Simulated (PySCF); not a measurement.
# GdH2O2+: ligand-field states, part 2 of 2

PySCF 2.14.0. Atoms count from 0. The steps go on from the part before.

## 4. Ligand-field states: state-averaged CASSCF (aux autoaux)

The job: settings as JSON, then the geometry in Å.

```
{"job": {"kind": "lf", "basis": {"metal": "x2c-TZVPall", "ligand": "x2c-SVPall"}, "nevpt": false, "roots": {"8": 1, "6": 48, "4": 120, "2": 113}, "aux": "autoaux"}, "charge": 1, "metal": "Gd", "open_shell": "f7"}
Gd     0.000000     0.000000     0.000000
O      0.000000     0.000000     2.068000
H      0.800000     0.000000     2.608000
O      0.000000     0.000000    -2.068000
H     -0.800000     0.000000    -2.608000
```

Method: state-averaged CASSCF of the metal f shell, state-interaction spin-orbit coupling.

Output:

```text
basis functions 142, electrons 81, active (7e, 7o)
stage 1: DIIS on the effective Fock matrix, level shift 0.30
cycle   1  E = -11413.1609600213  dE = -1.141e+04  max|g| = 2.153e+00
cycle   2  E = -11415.4767267332  dE = -2.316e+00  max|g| = 2.381e+00
cycle   3  E = -11414.5103941324  dE =  9.663e-01  max|g| = 2.595e+00
cycle   4  E = -11416.7522364209  dE = -2.242e+00  max|g| = 1.172e+00
cycle   5  E = -11417.6721816757  dE = -9.199e-01  max|g| = 1.828e-01
cycle   6  E = -11417.1685614184  dE =  5.036e-01  max|g| = 9.993e-01
cycle   7  E = -11416.3901644167  dE =  7.784e-01  max|g| = 1.288e+00
cycle   8  E = -11415.9762574690  dE =  4.139e-01  max|g| = 1.472e+00
cycle   9  E = -11416.6533156442  dE = -6.771e-01  max|g| = 1.322e+00
cycle  10  E = -11417.2822286856  dE = -6.289e-01  max|g| = 7.847e-01
cycle  11  E = -11417.7500793456  dE = -4.679e-01  max|g| = 1.326e-01
cycle  12  E = -11417.7394085800  dE =  1.067e-02  max|g| = 2.047e-01
cycle  13  E = -11417.7737963894  dE = -3.439e-02  max|g| = 7.244e-02
cycle  14  E = -11417.7107907199  dE =  6.301e-02  max|g| = 2.802e-01
cycle  15  E = -11417.5002284517  dE =  2.106e-01  max|g| = 5.468e-01
stage 2: quasi-Newton rotations from the point of smallest gradient
cycle  17  E = -11417.7783976736  dE = -4.601e-03  max|g| = 8.656e-02
cycle  18  E = -11417.7816900043  dE = -3.292e-03  max|g| = 9.597e-03
cycle  19  E = -11417.7817566410  dE = -6.664e-05  max|g| = 3.083e-03
cycle  20  E = -11417.7817653315  dE = -8.691e-06  max|g| = 8.044e-04
cycle  21  E = -11417.7817662969  dE = -9.654e-07  max|g| = 4.143e-04
cycle  22  E = -11417.7817664502  dE = -1.533e-07  max|g| = 7.589e-05
cycle  23  E = -11417.7817664629  dE = -1.274e-08  max|g| = 2.154e-05
cycle  24  E = -11417.7817664642  dE = -1.279e-09  max|g| = 6.335e-06
converged average energy = -11417.7817664642

 mult deg   label        CASSCF/cm-1   NEVPT2/cm-1
   8   1   8Au                 0.0
   6   1   6Au             39524.1
   6   1   6Bu             39683.9
   6   1   6Bu             39809.5
   6   2   6I              42451.3
   6   1   6Bu             42474.6
   6   1   6Au             42474.6
   6   1   6Au             42515.7
   6   2   6I              42517.8
   6   1   6Au             42519.1
   6   2   6I              42616.1
   6   1   6Au             42937.1
   6   1   6Bu             42974.7
   6   1   6Au             43031.6
   6   1   6Au             47516.4
   6   1   6Bu             47866.9
   6   1   6Au             47873.2
   6   1   6Bu             47923.5
   6   1   6Au             48002.4
   6   1   6Bu             61235.6
   6   1   6Au             61235.8
   6   1   6Bu             62966.5
   6   1   6Au             62986.8
   6   1   6Au             63321.0
   6   1   6Bu             63470.9
   6   1   6Bu             64042.1
   6   1   6Au             64043.3
   6   1   6Au             64099.6
   4   1   4Bu             65004.2
   4   1   4Au             65106.3
   4   1   4Bu             65143.0
   4   1   4Au             65148.1
   4   2   4N              65200.7
   4   2   4N              65237.0
   4   2   4N              65256.0
   4   1   4Au             65290.4
   4   2   4N              65293.2
   4   1   4Au             65296.0
   4   1   4Au             65360.6
   4   1   4Bu             65408.1
   4   1   4Au             65408.2
   6   1   6Bu             65431.2
   4   1   4Bu             65467.3
   4   1   4Au             65467.8
   4   2   4N              65496.2
   4   2   4N              65515.0
   4   1   4Au             65530.4
   4   1   4Bu             65578.5
   4   1   4Au             65585.6
   6   1   6Bu             66138.7
   6   1   6Au             66418.5
   6   1   6Bu             67049.9
   6   1   6Au             67051.2
   4   1   4Bu             67891.0
   4   1   4Au             67903.5
   4   1   4Bu             67936.1
   4   1   4Au             67938.0
   6   1   6Bu             67941.5
   6   1   6Au             67942.2
   4   1   4Au             68040.3

spin-orbit levels / cm-1
      0.00  x2  8Au 0.98
      4.90  x2  8Au 0.98
      8.14  x2  8Au 0.98
     10.13  x2  8Au 0.98
  37813.64  x2  6Au 0.44 6Bu 0.39
  38184.06  x2  6Au 0.47 6Bu 0.38
  38585.66  x2  6Au 0.55 6Bu 0.30 6Au 0.03
  38908.12  x2  6Bu 0.85 6Au 0.08
  38942.03  x2  6Bu 0.76 6Au 0.05 6Bu 0.04
  38987.98  x2  6Bu 0.83 6Au 0.04
  39074.22  x2  6Bu 0.52 6Au 0.26 6Bu 0.11
  39539.70  x2  6Bu 0.49 6Au 0.40
  40009.27  x2  6Bu 0.47 6Au 0.43 6Au 0.03
  41799.12  x2  6I 0.37 6I 0.21 6Au 0.16
  41852.11  x2  6I 0.23 6Bu 0.17 6Au 0.17
  42033.95  x2  6I 0.25 6I 0.18 6Au 0.15
  42134.88  x2  6I 0.34 6I 0.19 6Au 0.13
  42223.18  x2  6I 0.29 6Au 0.15 6Au 0.14
  42303.81  x2  6I 0.40 6Au 0.12 6I 0.11
  42368.99  x2  6I 0.34 6I 0.30 6I 0.09
  42375.83  x2  6I 0.75 6Bu 0.08 6Au 0.08
  42400.42  x2  6Au 0.30 6Bu 0.30 6I 0.28
  42414.71  x2  6I 0.32 6Au 0.29 6I 0.14
  42437.09  x2  6I 0.26 6Bu 0.23 6Au 0.23
  42460.88  x2  6I 0.47 6Au 0.42 6Au 0.05
  42463.53  x2  6I 0.34 6Au 0.26 6I 0.16
  42518.37  x2  6I 0.37 6I 0.18 6Au 0.09
  42540.30  x2  6I 0.60 6I 0.11 6Au 0.07
  42597.10  x2  6I 0.29 6Au 0.15 6Au 0.13
  42621.93  x2  6I 0.65 6Bu 0.12 6Au 0.12
```

It took 26 s on 1 thread of Arm Neoverse V1, shared host; peak memory 0.64 GiB.

In short:

```tsv
quantity	value
spin-orbit constant ζ	1548 cm⁻¹
```

Powder susceptibility:

```tsv
T (K)	χT (cm³ K/mol)	μ(eff)
2	7.005	7.49
20	7.828	7.91
100	7.847	7.92
300	7.848	7.92
```

## 5. Ligand-field states: state-averaged CASSCF (stretch 1.3)

The job: settings as JSON, then the geometry in Å.

```
{"job": {"kind": "lf", "basis": {"metal": "x2c-TZVPall", "ligand": "x2c-SVPall"}, "nevpt": false, "roots": {"8": 1, "6": 48, "4": 120, "2": 113}, "max_cycle": 76}, "charge": 1, "metal": "Gd", "open_shell": "f7"}
Gd     0.000000     0.000000     0.000000
O      0.000000     0.000000     2.688400
H      1.040000     0.000000     3.390400
O      0.000000     0.000000    -2.688400
H     -1.040000     0.000000    -3.390400
```

Method: state-averaged CASSCF of the metal f shell, state-interaction spin-orbit coupling.

Output:

```text
basis functions 142, electrons 81, active (7e, 7o)
stage 1: DIIS on the effective Fock matrix, level shift 0.30
cycle   1  E = -11414.7364423751  dE = -1.141e+04  max|g| = 1.705e+00
cycle   2  E = -11416.6567599376  dE = -1.920e+00  max|g| = 1.638e+00
cycle   3  E = -11417.1150784321  dE = -4.583e-01  max|g| = 1.223e+00
cycle   4  E = -11417.4844081339  dE = -3.693e-01  max|g| = 6.951e-02
cycle   5  E = -11417.4185980340  dE =  6.581e-02  max|g| = 3.122e-01
cycle   6  E = -11417.4942404661  dE = -7.564e-02  max|g| = 6.818e-02
cycle   7  E = -11417.4659202193  dE =  2.832e-02  max|g| = 1.328e-01
cycle   8  E = -11417.4638585199  dE =  2.062e-03  max|g| = 2.537e-01
cycle   9  E = -11417.3997657520  dE =  6.409e-02  max|g| = 3.532e-01
cycle  10  E = -11417.3759836466  dE =  2.378e-02  max|g| = 3.656e-01
cycle  11  E = -11417.3735385714  dE =  2.445e-03  max|g| = 3.359e-01
cycle  12  E = -11417.3872778134  dE = -1.374e-02  max|g| = 3.843e-01
cycle  13  E = -11417.3906632439  dE = -3.385e-03  max|g| = 3.313e-01
cycle  14  E = -11417.2483982998  dE =  1.423e-01  max|g| = 6.690e-01
cycle  15  E = -11417.4255891878  dE = -1.772e-01  max|g| = 2.218e-01
stage 2: quasi-Newton rotations from the point of smallest gradient
cycle  17  E = -11417.4998503080  dE = -5.610e-03  max|g| = 2.111e-02
cycle  18  E = -11417.5003025703  dE = -4.523e-04  max|g| = 1.831e-02
cycle  19  E = -11417.5005873383  dE = -2.848e-04  max|g| = 2.069e-03
cycle  20  E = -11417.5005973872  dE = -1.005e-05  max|g| = 1.308e-03
cycle  21  E = -11417.5006014993  dE = -4.112e-06  max|g| = 6.337e-04
cycle  22  E = -11417.5006022540  dE = -7.547e-07  max|g| = 1.988e-04
cycle  23  E = -11417.5006023890  dE = -1.350e-07  max|g| = 6.447e-05
cycle  24  E = -11417.5006023967  dE = -7.705e-09  max|g| = 2.461e-05
cycle  25  E = -11417.5006023982  dE = -1.488e-09  max|g| = 7.507e-06
converged average energy = -11417.5006023982

 mult deg   label        CASSCF/cm-1   NEVPT2/cm-1
   8   1   8Au                 0.0
   6   1   6Bu             40224.1
   6   1   6Au             40277.0
   6   1   6Bu             40293.8
   6   2   6I              42934.7
   6   2   6I              42950.4
   6   2   6I              42998.7
   6   2   6I              43059.3
   6   2   6I              43124.3
   6   2   6I              43187.0
   6   1   6Au             43203.8
   6   1   6Au             48143.6
   6   1   6Bu             48286.9
   6   1   6Au             48310.4
   6   1   6Bu             48438.2
   6   1   6Au             48438.3
   6   1   6Bu             63756.7
   6   1   6Au             63756.8
   6   1   6Bu             64224.4
   6   1   6Au             64227.6
   6   1   6Au             64594.3
   6   1   6Bu             64645.2
   6   1   6Bu             64926.6
   6   1   6Au             64926.6
   6   1   6Au             64968.7
   4   1   4Bu             65946.5
   4   2   4D              65948.4
   4   1   4Au             65953.3
   4   1   4Au             65981.7
   6   1   6Bu             66005.8
   4   2   4N              66009.7
   4   2   4N              66038.5
   4   2   4N              66057.0
   4   2   4N              66077.7
   4   2   4N              66104.0
   4   2   4N              66130.3
   4   2   4N              66150.4
   4   1   4Au             66169.6
   4   2   4N              66172.3
   4   1   4Au             66174.3
   4   2   4N              66176.3
   4   1   4Bu             66178.1
   6   1   6Bu             66355.4
   6   1   6Au             66432.6
   6   2   6F              66912.0
   6   2   6F              67319.1
   4   2   4H              68797.8
   4   1   4Bu             68855.9
   4   1   4Au             68855.9
   4   1   4Bu             68907.7
   4   1   4Au             68907.7
   4   1   4Bu             68938.5
   4   1   4Au             68938.7
   4   2   4H              68991.2
   4   1   4Bu             69013.1
   4   2   4L              69892.5
   4   2   4L              69903.7
   4   2   4L              69912.0
   4   1   4Bu             69928.9
   4   3   4L              69935.3

spin-orbit levels / cm-1
      0.00  x2  8Au 0.98
      2.51  x2  8Au 0.98
      4.18  x2  8Au 0.98
      5.04  x2  8Au 0.98
  38679.13  x2  6Au 0.42 6Bu 0.41 4D 0.06
  38949.88  x2  6Au 0.39 6Bu 0.39 6Bu 0.05
  39178.21  x2  6Bu 0.32 6Bu 0.27 6Au 0.22
  39281.11  x2  6Bu 0.66 6Au 0.11 6Bu 0.05
  39362.14  x2  6Bu 0.81 6Au 0.06 6Au 0.04
  39456.36  x2  6Bu 0.51 6Au 0.24 6Bu 0.15
  39661.75  x2  6Bu 0.44 6Au 0.35 6Bu 0.10
  40024.62  x2  6Bu 0.42 6Au 0.40 6Bu 0.10
  40316.45  x2  6Bu 0.45 6Au 0.44
  42304.07  x2  6I 0.57 6I 0.26 6I 0.09
  42400.84  x2  6I 0.38 6I 0.32 6I 0.16
  42526.17  x2  6I 0.31 6I 0.25 6I 0.23
  42619.23  x2  6I 0.44 6I 0.34 6I 0.14
  42626.82  x2  6I 0.36 6I 0.27 6Au 0.20
  42716.80  x2  6I 0.30 6I 0.28 6I 0.22
  42822.99  x2  6I 0.36 6I 0.25 6I 0.22
  42878.18  x2  6I 0.94
  42884.23  x2  6I 0.81 6I 0.16
  42887.78  x2  6I 0.40 6I 0.38 6I 0.16
  42914.30  x2  6I 0.59 6I 0.35
  42940.30  x2  6I 0.42 6I 0.26 6Au 0.17
  42954.32  x2  6I 0.48 6I 0.37 6I 0.12
  42973.78  x2  6I 0.34 6I 0.30 6I 0.27
  42998.22  x2  6I 0.44 6I 0.29 6I 0.22
  43010.13  x2  6I 0.33 6I 0.28 6I 0.24
  43042.45  x2  6I 0.40 6I 0.37 6I 0.11
```

Run time: 21 s. Hardware: 1 thread of Arm Neoverse V1, shared host; peak memory 0.63 GiB.

A normal end doesn't make this result sound: all coordinates were scaled by 1.3.

## 6. Ligand field across the series

From the CASSCF states (cm⁻¹; the spread is that of the fitted one-electron ligand-field levels):

```tsv
step	setting	ground state	next state	orbital spread	ζ	μ(eff), 300 K
2	as given	8Au	6Au at 39524	5421	1548	7.92
3	basis x2c-TZVPPall on the metal, x2c-SVPall on the rest	8Au	6Au at 39539	5317	1548	7.92
4	aux autoaux	8Au	6Au at 39524	5422	1548	7.92
```

## 7. What came out

The summary covers parts 1 to 2.

| quantity | value |
| --- | --- |
| spin-orbit constant ζ (step 2, state-averaged CASSCF) | 1548 cm⁻¹ |
| ground multiplicity, μ(eff) at 300 K (step 2, 2 donors at 2.07 Å) | 8, 7.92 μB |
| ground multiplicity, μ(eff) at 300 K (step 3, 2 donors at 2.07 Å) | 8, 7.92 μB |
| ground multiplicity, μ(eff) at 300 K (step 4, 2 donors at 2.07 Å) | 8, 7.92 μB |
| runs | 0 failed, 1 ended on unsound input |

In words: In step 2, χT goes from 7.01 at 2 K to 7.85 cm³ K/mol at 300 K, as higher levels fill or mix in.
